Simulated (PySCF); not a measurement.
# C₂H₆S₂Sn: NMR shieldings

What do calculations give for the NMR shieldings of C₂H₆S₂Sn (`C[S][Sn][S]C`)?

Programs: PySCF 2.14.0, with routines of our own; each step states its level. All values are computed. Atoms count from 0.

## Step 1: The starting structure

11 atoms, charge 0, multiplicity 1; geometry from: GFN2-xTB.

## Step 2: Optimising the geometry at PBE0-D3(BJ)/def2-SVP

What the job is given:

```
{"job": {"xc": "PBE0", "basis": "def2-SVP", "d3": "d3bj", "grid": 1, "maxiter": 30, "shake": 0.03, "kind": "geom"}, "charge": 0, "multiplicity": 1}
Sn     0.071060    -0.115880    -0.699200
S      1.754260     0.061060     0.962100
C      3.281420     0.060780    -0.016950
H      3.493670    -0.799840    -0.641010
H      4.126350     0.008220     0.714870
H      3.416990     0.993220    -0.579370
S     -1.761500    -0.013830     0.930910
C     -3.296110    -0.049800    -0.075070
H     -3.430610     0.835420    -0.622970
H     -4.157390    -0.089440     0.694370
H     -3.400060    -0.975410    -0.636780
```

Command:

```
$ OMP_NUM_THREADS=1 python heavy_run.py task.json out
```

This one command runs all jobs of the session in turn.

Standard output:

```text
step   0  E = -1089.89071563  max force = 0.055027
step   1  E = -1089.89894441  max force = 0.007407
step   2  E = -1089.89925092  max force = 0.001538
step   3  E = -1089.89927964  max force = 0.000410
step   4  E = -1089.89927354  max force = 0.001535
step   5  E = -1089.89926027  max force = 0.001410
step   6  E = -1089.89924927  max force = 0.000877
step   7  E = -1089.89924182  max force = 0.000631
step   8  E = -1089.89924559  max force = 0.000744
step   9  E = -1089.89924746  max force = 0.000811
step  10  E = -1089.89924652  max force = 0.000774
step  11  E = -1089.89924606  max force = 0.000757
step  12  E = -1089.89924578  max force = 0.000747
step  13  E = -1089.89924550  max force = 0.000738
step  14  E = -1089.89924521  max force = 0.000728
step  15  E = -1089.89924493  max force = 0.000718
step  16  E = -1089.89924465  max force = 0.000709
step  17  E = -1089.89924436  max force = 0.000699
step  18  E = -1089.89924408  max force = 0.000689
step  19  E = -1089.89924379  max force = 0.000679
step  20  E = -1089.89924350  max force = 0.000670
step  21  E = -1089.89924321  max force = 0.000661
step  22  E = -1089.89924292  max force = 0.000651
step  23  E = -1089.89924263  max force = 0.000641
step  24  E = -1089.89924234  max force = 0.000632
step  25  E = -1089.89924205  max force = 0.000623
step  26  E = -1089.89924175  max force = 0.000615
step  27  E = -1089.89924146  max force = 0.000606
step  28  E = -1089.89924117  max force = 0.000597
step  29  E = -1089.89924087  max force = 0.000588
step  30  E = -1089.89924058  max force = 0.000579
optimisation not converged
```

Run time: 3.2 min. Hardware: 1 thread of Arm Neoverse V1, shared host; peak memory 0.47 GiB.

Relaxation path:

```
step  energy from step 0 (eV)  largest force component (eV/Å)
   0                   0.0000                          2.8296
   1                  -0.2239                          0.3809
   2                  -0.2323                          0.0791
   3                  -0.2330                          0.0211
   4                  -0.2329                          0.0789
   5                  -0.2325                          0.0725
   6                  -0.2322                          0.0451
   7                  -0.2320                          0.0324
   8                  -0.2321                          0.0383
   9                  -0.2322                          0.0417
  10                  -0.2321                          0.0398
  11                  -0.2321                          0.0389
  12                  -0.2321                          0.0384
  13                  -0.2321                          0.0379
  14                  -0.2321                          0.0374
  15                  -0.2321                          0.0369
  16                  -0.2321                          0.0365
  17                  -0.2321                          0.0359
  18                  -0.2321                          0.0354
  19                  -0.2321                          0.0349
  20                  -0.2321                          0.0345
  21                  -0.2320                          0.0340
  22                  -0.2320                          0.0335
  23                  -0.2320                          0.0330
  24                  -0.2320                          0.0325
  25                  -0.2320                          0.0320
  26                  -0.2320                          0.0316
  27                  -0.2320                          0.0312
  28                  -0.2320                          0.0307
  29                  -0.2320                          0.0302
  30                  -0.2320                          0.0298
```

Close pairs (by a distance rule), those that changed most:

| bond | before (Å) | after (Å) | change (Å) |
| --- | --- | --- | --- |
| Sn0–S1 | 2.372 | 2.438 | +0.067 |
| C7–H9 | 1.156 | 1.099 | -0.057 |
| C7–H8 | 1.050 | 1.099 | +0.049 |
| C2–H4 | 1.119 | 1.099 | -0.020 |
| Sn0–S6 | 2.455 | 2.439 | -0.016 |
| C2–H3 | 1.084 | 1.099 | +0.015 |
| S6–C7 | 1.835 | 1.823 | -0.012 |
| C7–H10 | 1.088 | 1.099 | +0.011 |

The next job starts from the end point, and lists it.

The optimisation stopped before it met its thresholds, so this geometry is not quite a stationary point, and what follows inherits that.

```csv
at the end point,value
"rotational constants (GHz, main isotopes)","3.799, 0.965, 0.778"
dipole moment (D),3.08
```

## Step 3: NMR shieldings: PBE0/pcSseg-1 Sn:us-x2c-TZVPall-2c S:us-pcSseg-1, spin–orbit

What the job is given:

```
{"job": {"kind": "hnmr", "xc": "PBE0", "basis": {"default": "pcSseg-1", "Sn": "us-x2c-TZVPall-2c", "S": "us-pcSseg-1"}, "rel": "so"}, "charge": 0, "multiplicity": 1}
Sn     0.014546    -0.074781    -0.789731
S      1.712652    -0.021148     0.959081
C      3.267840     0.064803     0.009094
H      3.384457    -0.790236    -0.670872
H      4.084806     0.036371     0.743529
H      3.347074     1.002330    -0.558221
S     -1.701294    -0.043165     0.943529
C     -3.249396    -0.063072    -0.019577
H     -3.340121     0.816897    -0.671531
H     -4.073058    -0.036980     0.707604
H     -3.349426    -0.976518    -0.622006
```

Method: PBE0/pcSseg-1 Sn:us-x2c-TZVPall-2c S:us-pcSseg-1 GIAO NMR shielding, X2C with spin-orbit coupling, screened-nuclear two-electron part, Gaussian nuclei, gas phase.

Standard output:

```text
spin-free SCF
coarse grid: 45856 points
cycle   1  E = -7054.2431560110  dE = -7.774e-02  |g| = 4.142e-01  |ddm| = 1.656e+02
cycle   2  E = -7054.1377084144  dE =  1.054e-01  |g| = 6.981e-01  |ddm| = 1.426e+00
cycle   3  E = -7054.2933917195  dE = -1.557e-01  |g| = 8.416e-02  |ddm| = 9.505e-01
cycle   4  E = -7054.2947819869  dE = -1.390e-03  |g| = 3.661e-02  |ddm| = 1.328e-01
cycle   5  E = -7054.2950271472  dE = -2.452e-04  |g| = 7.394e-03  |ddm| = 3.026e-02
cycle   6  E = -7054.2950395184  dE = -1.237e-05  |g| = 2.883e-03  |ddm| = 1.051e-02
cycle   7  E = -7054.2950413152  dE = -1.797e-06  |g| = 6.286e-04  |ddm| = 3.375e-03
final grid: 92184 points
cycle   8  E = -7054.2933372033  dE = -7.583e-07  |g| = 1.371e-03  |ddm| = 1.992e-03
cycle   9  E = -7054.2933370905  dE =  1.128e-07  |g| = 1.009e-03  |ddm| = 1.574e-03
cycle  10  E = -7054.2933372628  dE = -1.723e-07  |g| = 4.542e-04  |ddm| = 1.349e-03
cycle  11  E = -7054.2933373124  dE = -4.963e-08  |g| = 9.756e-05  |ddm| = 4.830e-04
cycle  12  E = -7054.2933373143  dE = -1.870e-09  |g| = 1.305e-05  |ddm| = 1.153e-04
converged SCF energy = -7054.2933373143
two-component SCF
cycle   1  E = -7053.6447419201  dE = -7.054e+03  |FDS-SDF| = 4.462e+01
cycle   2  E = -7055.1206731528  dE = -1.476e+00  |FDS-SDF| = 3.222e-01
cycle   3  E = -7055.1212060028  dE = -5.328e-04  |FDS-SDF| = 9.391e-03
cycle   4  E = -7055.1212375103  dE = -3.151e-05  |FDS-SDF| = 4.697e-03
cycle   5  E = -7055.1212435755  dE = -6.065e-06  |FDS-SDF| = 1.951e-03
cycle   6  E = -7055.1212464090  dE = -2.833e-06  |FDS-SDF| = 9.147e-04
cycle   7  E = -7055.1212472684  dE = -8.595e-07  |FDS-SDF| = 3.299e-04
cycle   8  E = -7055.1212473564  dE = -8.796e-08  |FDS-SDF| = 8.747e-05
cycle   9  E = -7055.1212473623  dE = -5.943e-09  |FDS-SDF| = 3.438e-05
converged, E = -7055.1212473623

Field gradients (au) and densities at the nuclei (bohr^-3)
atom        Vxx        Vyy        Vzz        centre      nuclear mean
  0 Sn    -0.8609    -3.7955     4.6564     174483.184     173272.593
  1 S     -0.2897    -1.6471     1.9369       2690.797       2690.727
  2 C     -0.1331    -0.1361     0.2692        114.451        114.451
  3 H     -0.1415    -0.1515     0.2930          0.379          0.379
  4 H     -0.1398    -0.1521     0.2919          0.377          0.377
  5 H     -0.1416    -0.1510     0.2927          0.379          0.379
  6 S     -0.2894    -1.6469     1.9363       2690.796       2690.727
  7 C     -0.1336    -0.1344     0.2681        114.450        114.450
  8 H     -0.1413    -0.1511     0.2924          0.379          0.379
  9 H     -0.1397    -0.1521     0.2918          0.376          0.376
 10 H     -0.1415    -0.1512     0.2927          0.379          0.379
without picture change
  0 Sn                           5.0279                    356149.511

Core orbital energies (eV)
atom   shell        mean    spread
  0 Sn 1s       -29054.330   0.000
  0 Sn 2s        -4409.655   0.000
  0 Sn 3s         -861.268   0.000
  0 Sn 4s         -140.650   0.000
  0 Sn 2p1/2     -4115.792   0.000
  0 Sn 2p3/2     -3885.617   0.019
  0 Sn 3p1/2      -741.706   0.000
  0 Sn 3p3/2      -699.219   0.053
  0 Sn 4p1/2      -100.380   0.000
  0 Sn 4p3/2       -92.708   0.131
  0 Sn 3d3/2      -488.415   0.053
  0 Sn 3d5/2      -479.808   0.070
  0 Sn 4d3/2       -29.271   0.131
  0 Sn 4d5/2       -28.212   0.176
  1 S  1s        -2429.546   0.000
  1 S  2s         -218.699   0.000
  1 S  3s          -20.138   0.000
  1 S  2p1/2      -162.038   0.000
  1 S  2p3/2      -160.783   0.114
  6 S  1s        -2429.545   0.000
  6 S  2s         -218.698   0.000
  6 S  3s          -20.140   0.000
  6 S  2p1/2      -162.038   0.000
  6 S  2p3/2      -160.782   0.114

vertical triplet (scalar unrestricted SCF): 2.470 eV

Shielding tensors (ppm)
atom      isotropic    diamagn.    paramagn.     s11        s22        s33       span
  0 Sn     1625.57     4738.35    -3112.79    -343.02    2397.65    2822.07    3165.09
  1 S       335.96     1044.04     -708.07    -246.07     603.12     650.83     896.90
  2 C       170.92      248.36      -77.45     160.06     163.25     189.44      29.39
  3 H        28.32       29.06       -0.73      22.91      27.38      34.68      11.77
  4 H        28.01       27.25        0.76      23.02      24.76      36.26      13.23
  5 H        28.43       29.07       -0.64      22.86      27.26      35.17      12.31
  6 S       335.62     1044.01     -708.39    -247.70     602.88     651.68     899.39
  7 C       170.99      248.30      -77.31     160.12     163.26     189.60      29.48
  8 H        28.38       29.13       -0.75      22.87      27.35      34.92      12.05
  9 H        28.01       27.25        0.76      23.03      24.73      36.27      13.24
 10 H        28.37       28.99       -0.62      22.91      27.28      34.94      12.03
```

It took 4.5 min on 1 thread of Arm Neoverse V1, shared host; peak memory 1.4 GiB.

From this job:

| quantity | value |
| --- | --- |
| energy from spin-orbit coupling | -0.8279 Eh |

## Step 4: NMR shieldings: PBE0/pcSseg-1 Sn:us-x2c-TZVPall-2c S:us-pcSseg-1, spin-free

Settings changed since step 3:

```diff
@@ -1,2 +1,2 @@
-{"job": {"kind": "hnmr", "xc": "PBE0", "basis": {"default": "pcSseg-1", "Sn": "us-x2c-TZVPall-2c", "S": "us-pcSseg-1"}, "rel": "so"}, "charge": 0, "multiplicity": 1}
+{"job": {"kind": "hnmr", "xc": "PBE0", "basis": {"default": "pcSseg-1", "Sn": "us-x2c-TZVPall-2c", "S": "us-pcSseg-1"}, "rel": "sf"}, "charge": 0, "multiplicity": 1}
 Sn     0.014546    -0.074781    -0.789731
```

With the program's defaults for keys left out, this is: PBE0/pcSseg-1 Sn:us-x2c-TZVPall-2c S:us-pcSseg-1 GIAO NMR shielding, spin-free X2C, Gaussian nuclei, gas phase.

Standard output:

```text
spin-free SCF
coarse grid: 45856 points
cycle   1  E = -7054.2431560110  dE = -7.774e-02  |g| = 4.142e-01  |ddm| = 1.656e+02
cycle   2  E = -7054.1377084144  dE =  1.054e-01  |g| = 6.981e-01  |ddm| = 1.426e+00
cycle   3  E = -7054.2933917195  dE = -1.557e-01  |g| = 8.416e-02  |ddm| = 9.505e-01
cycle   4  E = -7054.2947819869  dE = -1.390e-03  |g| = 3.661e-02  |ddm| = 1.328e-01
cycle   5  E = -7054.2950271472  dE = -2.452e-04  |g| = 7.394e-03  |ddm| = 3.026e-02
cycle   6  E = -7054.2950395184  dE = -1.237e-05  |g| = 2.883e-03  |ddm| = 1.051e-02
cycle   7  E = -7054.2950413152  dE = -1.797e-06  |g| = 6.286e-04  |ddm| = 3.375e-03
final grid: 92184 points
cycle   8  E = -7054.2933372033  dE = -7.583e-07  |g| = 1.371e-03  |ddm| = 1.992e-03
cycle   9  E = -7054.2933370905  dE =  1.128e-07  |g| = 1.009e-03  |ddm| = 1.574e-03
cycle  10  E = -7054.2933372628  dE = -1.723e-07  |g| = 4.542e-04  |ddm| = 1.349e-03
cycle  11  E = -7054.2933373124  dE = -4.963e-08  |g| = 9.756e-05  |ddm| = 4.830e-04
cycle  12  E = -7054.2933373143  dE = -1.870e-09  |g| = 1.305e-05  |ddm| = 1.153e-04
converged SCF energy = -7054.2933373143
check of the scalar solution
cycle   1  E = -7054.2933373142  dE = -7.054e+03  |FDS-SDF| = 4.061e+00
cycle   2  E = -7054.2941907715  dE = -8.535e-04  |FDS-SDF| = 2.352e-03
cycle   3  E = -7054.2941907722  dE = -6.867e-10  |FDS-SDF| = 7.645e-05
converged, E = -7054.2941907722

Field gradients (au) and densities at the nuclei (bohr^-3)
atom        Vxx        Vyy        Vzz        centre      nuclear mean
  0 Sn    -0.8759    -3.7960     4.6720     174382.714     173172.123
  1 S     -0.2992    -1.6398     1.9390       2690.804       2690.735
  2 C     -0.1330    -0.1361     0.2691        114.451        114.451
  3 H     -0.1415    -0.1515     0.2930          0.379          0.379
  4 H     -0.1399    -0.1521     0.2919          0.377          0.377
  5 H     -0.1416    -0.1510     0.2927          0.379          0.379
  6 S     -0.2988    -1.6396     1.9384       2690.804       2690.734
  7 C     -0.1335    -0.1345     0.2680        114.450        114.450
  8 H     -0.1413    -0.1511     0.2924          0.379          0.379
  9 H     -0.1397    -0.1521     0.2918          0.376          0.376
 10 H     -0.1415    -0.1512     0.2927          0.379          0.379
without picture change
  0 Sn                           5.0554                    356161.967

Core orbital energies (eV)
atom   shell        mean    spread
  0 Sn 1s       -29055.865   0.000
  0 Sn 2s        -4409.967   0.000
  0 Sn 3s         -861.350   0.000
  0 Sn 4s         -140.676   0.000
  0 Sn 2p        -3959.613   0.032
  0 Sn 3p         -712.916   0.090
  0 Sn 4p          -95.186   0.223
  0 Sn 3d         -483.289   0.077
  0 Sn 4d          -28.651   0.248
  1 S  1s        -2429.541   0.000
  1 S  2s         -218.695   0.000
  1 S  3s          -20.136   0.000
  1 S  2p         -161.196   0.194
  6 S  1s        -2429.540   0.000
  6 S  2s         -218.694   0.000
  6 S  3s          -20.138   0.000
  6 S  2p         -161.196   0.194

Shielding tensors (ppm)
atom      isotropic    diamagn.    paramagn.     s11        s22        s33       span
  0 Sn     1216.30     5136.33    -3920.03    -445.35    1561.77    2532.47    2977.82
  1 S       280.91     1059.94     -779.03    -321.42     572.55     591.60     913.02
  2 C       168.41      248.17      -79.76     158.55     159.18     187.50      28.95
  3 H        28.64       29.06       -0.42      23.11      27.37      35.44      12.33
  4 H        28.66       27.24        1.42      23.18      26.03      36.77      13.59
  5 H        28.68       29.07       -0.39      23.05      27.22      35.78      12.73
  6 S       280.55     1059.91     -779.35    -323.06     572.34     592.37     915.43
  7 C       168.48      248.11      -79.63     158.60     159.20     187.65      29.05
  8 H        28.67       29.13       -0.46      23.08      27.32      35.61      12.54
  9 H        28.67       27.24        1.42      23.19      26.02      36.79      13.60
 10 H        28.66       28.99       -0.33      23.10      27.26      35.62      12.51
```

It took 64 s on 1 thread of Arm Neoverse V1, shared host; peak memory 1.2 GiB.

## Step 5: Shieldings side by side

```
                                                                 run     Sn0     S6     S1     C7     C2    H9    H4     time
step 3, PBE0/pcSseg-1 Sn:us-x2c-TZVPall-2c S:us-pcSseg-1, spin–orbit  1625.6  335.6  336.0  171.0  170.9  28.0  28.0  4.5 min
 step 4, PBE0/pcSseg-1 Sn:us-x2c-TZVPall-2c S:us-pcSseg-1, spin-free  1216.3  280.6  280.9  168.5  168.4  28.7  28.7     64 s
```

## Step 6: Outcome

```
                                                                                              quantity                                                   value
                                                                  rotational constants (main isotopes)                                    3.80, 0.97, 0.78 GHz
energy from spin-orbit coupling (step 3, PBE0/pcSseg-1 Sn:us-x2c-TZVPall-2c S:us-pcSseg-1, spin–orbit)                                              -0.8279 Eh
                     shieldings (step 3, PBE0/pcSseg-1 Sn:us-x2c-TZVPall-2c S:us-pcSseg-1, spin–orbit)  Sn0 1625.6, S1 336.0, C2 170.9, S6 335.6, C7 171.0 ppm
                      shieldings (step 4, PBE0/pcSseg-1 Sn:us-x2c-TZVPall-2c S:us-pcSseg-1, spin-free)  Sn0 1216.3, S1 280.9, C2 168.4, S6 280.6, C7 168.5 ppm
```

**Reading.** The start was shaken at random, so part of the energy gained undoes that. Over 30 steps the energy fell by 0.232 eV; of the close pairs, Sn0–S1 changed most, 2.372 to 2.438 Å. A contracted two-component basis is stiff near heavy nuclei, so the absolute shieldings of the heavy atoms from it are rough. In step 3, Sn0 has the widest tensor, 3165 ppm. Sn0 moves most between the runs, by 409 ppm; the labels say what changes from run to run.
